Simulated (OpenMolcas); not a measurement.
# IBr (iodine monobromide): a chain of runs

Aim: the energy (singlet IBr, HF/ANO-RCC-MB), then the vertical excitations (singlet IBr, CASSCF(6,4)/ANO-RCC-VDZP), then the excited states (singlet IBr, CASPT2(6,4)/ANO-RCC-VDZP), then a single-point energy (singlet IBr, CASPT2(6,4)/ANO-RCC-VDZP) of BrI. 

The calculation is run with OpenMolcas 26.06.

### 1 The structure to begin with

IBr has 2 atoms, charge 0, and is taken as a singlet. As SMILES, `BrI`. Geometry: relaxed at GFN2-xTB.

Bond lengths: Br1–I2 2.458 Å.

### 2 The energy at HF/ANO-RCC-MB (DKH2) (run 1)

Input file struct.xyz:

```xyz
2

Br     0.000000     0.000000     0.000000
I      0.000000     0.000000     2.457970
```

Input file step1.input:

```
>>> EXPORT MOLCAS_PRINT=2

&GATEWAY
  Coord=struct.xyz
  Basis=ANO-RCC-MB
  Group=NoSym

&SEWARD

&SCF
  PrOrbitals=1 1
```

Run with:

```console
export MOLCAS_MEM=1860
pymolcas step1.input > step1.log
```

What it wrote:

```text
--- Start Module: gateway ---
[...]
--- Stop Module: gateway /rc=_RC_ALL_IS_WELL_ ---
--- Start Module: seward ---
[...]
      Basis functions           45
--- Stop Module: seward /rc=_RC_ALL_IS_WELL_ ---
[...]
--- Start Module: scf ---
[...]
       Convergence after   7 Iterations
[...]
::    Total SCF energy                              -9715.1389632672
[...]
      Total spin, S                                     0.0000000000
[...]
      Total electronic charge=   88.000000
      Total            charge=   -0.000000
[...]
      Dipole Moment (debye):
      Origin of the operator (angstrom)=    0.0000    0.0000    1.5155
                   X= -6.0096E-12               Y= -1.9792E-12               Z=  9.0344E-01           Total=  9.0344E-01
      Quadrupole Moment (debye*angstrom):
[...]
--- Stop Module: scf /rc=_RC_ALL_IS_WELL_ ---
[...]
```

Wall time 5.1 s (1 thread of Intel Xeon 6975P-C (Granite Rapids), shared host); peak memory 0.42 GiB.

### 3 The excited states at CASSCF(6,4)/ANO-RCC-VDZP (DKH2, 3 states averaged) (run 2)

struct.xyz is that of step 2.

Input file step2.inp:

```
&GATEWAY
  COORD=struct.xyz
  BASIS=ANO-RCC-MB
  GROUP=NoSym

&SEWARD

&RASSCF
  FILEORB=$CurrDir/step1.ScfOrb
  SPIN=1
  NACTEL=6 0 0
  INACTIVE=41
  RAS2=4
  CIROOT=3 3 1
  ORBLISTING=Nothing
>>> COPY $Project.RunFile RUNFIL1
>>> COPY $Project.RasOrb INPORB

&GATEWAY
  COORD=struct.xyz
  BASIS=ANO-RCC-VDZP
  GROUP=NoSym

&SEWARD
>>> COPY $Project.RunFile RUNFIL2

&EXPBAS

&RASSCF
  FILEORB=$Project.ExpOrb
  SPIN=1
  NACTEL=6 0 0
  INACTIVE=41
  RAS2=4
  CIROOT=3 3 1
  ORBLISTING=Nothing
  ORBAPPEAR=Compact
```

Run with:

```console
export MOLCAS_MEM=1860
pymolcas step2.inp > step2.log
```

What it wrote (excerpt; [...] marks lines left out):

```text
--- Start Module: gateway ---
[...]
--- Stop Module: gateway /rc=_RC_ALL_IS_WELL_ ---
[...]
      Basis functions           45
[...]
      Number of active orbitals                  4
[...]
      Spin quantum number                      0.0
[...]
      Active orbitals                            4
[...]
      Number of CSFs                            10
[...]
      Number of root(s) required                 3
[...]
      Convergence after 25 iterations
[...]
      printout of CI-coefficients larger than  0.05 for root  1
      energy=   -9715.159277
      conf/sym  1111     Coeff  Weight
             1  2220  -0.95858 0.91888
             6  u22d  -0.23020 0.05299
            10  0222   0.16143 0.02606
[...]
      Natural orbitals and occupation numbers for root  1
      sym 1:   1.931842   1.997930   1.997930   0.072299
      Natural orbitals and occupation numbers for root  2
      sym 1:   2.000000   2.000000   1.000000   1.000000
      Natural orbitals and occupation numbers for root  3
      sym 1:   2.000000   1.000011   2.000000   0.999989
      ************************************************************************************************************************
      *                                                    Final results                                                     *
[...]
::    RASSCF root number  1 Total energy:  -9715.15927670
::    RASSCF root number  2 Total energy:  -9715.03646285
::    RASSCF root number  3 Total energy:  -9715.03646284
[...]
      Basis functions           70
[...]
      Convergence after 11 iterations
[...]
      Natural orbitals and occupation numbers for root  1
      sym 1:   1.948090   1.997173   1.997173   0.057564
      Natural orbitals and occupation numbers for root  2
      sym 1:   2.000000   2.000000   1.000000   1.000000
      Natural orbitals and occupation numbers for root  3
      sym 1:   2.000000   1.000000   2.000000   1.000000
      ************************************************************************************************************************
      *                                                    Final results                                                     *
[...]
::    RASSCF root number  1 Total energy:  -9715.19628390
::    RASSCF root number  2 Total energy:  -9715.07580107
::    RASSCF root number  3 Total energy:  -9715.07580107
[...]
      Total electronic charge=   88.000000
      Total            charge=   -0.000000
[...]
```

Wall time 15 s (1 thread of Intel Xeon 6975P-C (Granite Rapids), shared host); peak memory 0.44 GiB.

The roots found:

| excited state | energy (eV) |
| --- | --- |
| 1 | 3.279 |
| 2 | 3.279 |

Run 3 isn't shown in full; the table further down has it.

### 4 The distorted shape: the energy at CASPT2(6,4)/ANO-RCC-VDZP (DKH2, ipea shift 0.25 Eh, pt2 variant SS) (run 4)

Input file step4.input:

```
&GATEWAY
COORD
2
angstrom
Br       0.000000       0.000000       0.245770
I        0.000000       0.000000       2.457970
BASIS=ANO-RCC-VDZP
GROUP=NoSym
&SEWARD
&RASSCF
FILEORB=$CurrDir/step2.RasOrb
SPIN=1
NACTEL=6 0 0
INACTIVE=41
RAS2=4
ORBLISTING=Nothing
ORBAPPEAR=Compact
&CASPT2
IMAGINARY=0.2
&RASSI
NROFJOBIPHS=1 all
IPHNAMES
JOBMIX
EJOB
```

Run with:

```console
export MOLCAS_MEM=1860
pymolcas step4.input > step4.log
```

What it wrote:

```text
--- Start Module: gateway ---
[...]
--- Stop Module: gateway /rc=_RC_ALL_IS_WELL_ ---
[...]
      Basis functions           70
[...]
      Number of active orbitals                  4
[...]
      Spin quantum number                      0.0
[...]
      Active orbitals                            4
[...]
      Number of CSFs                            10
[...]
      Number of root(s) required                 1
[...]
      Convergence after 18 iterations
[...]
      printout of CI-coefficients larger than  0.05 for root  1
      energy=   -9715.163908
      conf/sym  1111     Coeff  Weight
             1  2220  -0.99227 0.98460
            10  0222   0.11531 0.01330
      Natural orbitals and occupation numbers for root  1
      sym 1:   1.973406   1.997897   1.997897   0.030801
      ************************************************************************************************************************
      *                                                    Final results                                                     *
[...]
::    RASSCF root number  1 Total energy:  -9715.16390775
[...]
      Total electronic charge=   88.000000
      Total            charge=   -0.000000
[...]
      Dipole Moment (debye):
      Origin of the operator (angstrom)=    0.0000    0.0000    1.6097
                   X=  3.2716E-06               Y=  1.4939E-07               Z=  3.6574E-01           Total=  3.6574E-01
      Quadrupole Moment (debye*angstrom):
[...]
--- Start Module: caspt2 ---
[...]
      E2 (Variational):          -0.5503815543
      Total energy:           -9715.7142893052
[...]
      Reference weight:           0.87802
[...]
::    CASPT2 Root  1     Total energy:  -9715.71428931
[...]
--- Stop Module: caspt2 /rc=_RC_ALL_IS_WELL_ ---
--- Start Module: rassi ---
[...]
 ###    WARNING: EJOB used when HEFF is available, possible                  ###
 ###    extra interaction between states is ignored!                         ###
 ###############################################################################
[...]
::    RASSI State    1     Total energy:   -9715.71428930515503
[...]
  SPIN-FREE ENERGIES:
  (Shifted by EMIN (a.u.) =      -9715.7142893052)
 SF State       Relative EMIN(au)   Rel lowest level(eV)    D:o, cm**(-1)      Abs_M
     1             0.0000000000        0.0000000000              0.0000         0.0
[...]
--- Stop Module: rassi /rc=_RC_ALL_IS_WELL_ ---
[...]
```

Wall time 9.9 s (1 thread of Intel Xeon 6975P-C (Granite Rapids), shared host); peak memory 0.44 GiB.

### 5 All runs side by side

| run | level | task | active rule | partner | energy (Eh) | dipole moment (D) of the reference | wall time |
| --- | --- | --- | --- | --- | --- | --- | --- |
| 1 | HF/ANO-RCC-MB (DKH2) | energy | – | base | -9715.138963 | 0.90 | 5.1 s |
| 2 | CASSCF(6,4)/ANO-RCC-VDZP (DKH2, 3 states averaged) | excited | frontier window | base | -9715.196284 | 0.79 | 15 s |
| 3 | CASPT2(6,4)/ANO-RCC-VDZP (DKH2, ipea shift 0.25 Eh, pt2 variant MS, 3 states averaged) | excited | frontier window | base | -9715.750059 | 0.79 | 9.3 s |
| 4 | CASPT2(6,4)/ANO-RCC-VDZP (DKH2, ipea shift 0.25 Eh, pt2 variant SS) | energy | frontier window | Br1–I2 2.21 Å | -9715.714289 | 0.37 | 9.9 s |

### 6 Results

```
                                       quantity           value
                  distorted shape: total energy  -9715.71429 Eh
distorted shape: dipole moment (CASSCF density)          0.37 D
```

In run 1 the basis is minimal, so the values are rough. All runs together took 39 s, the longest 15 s.
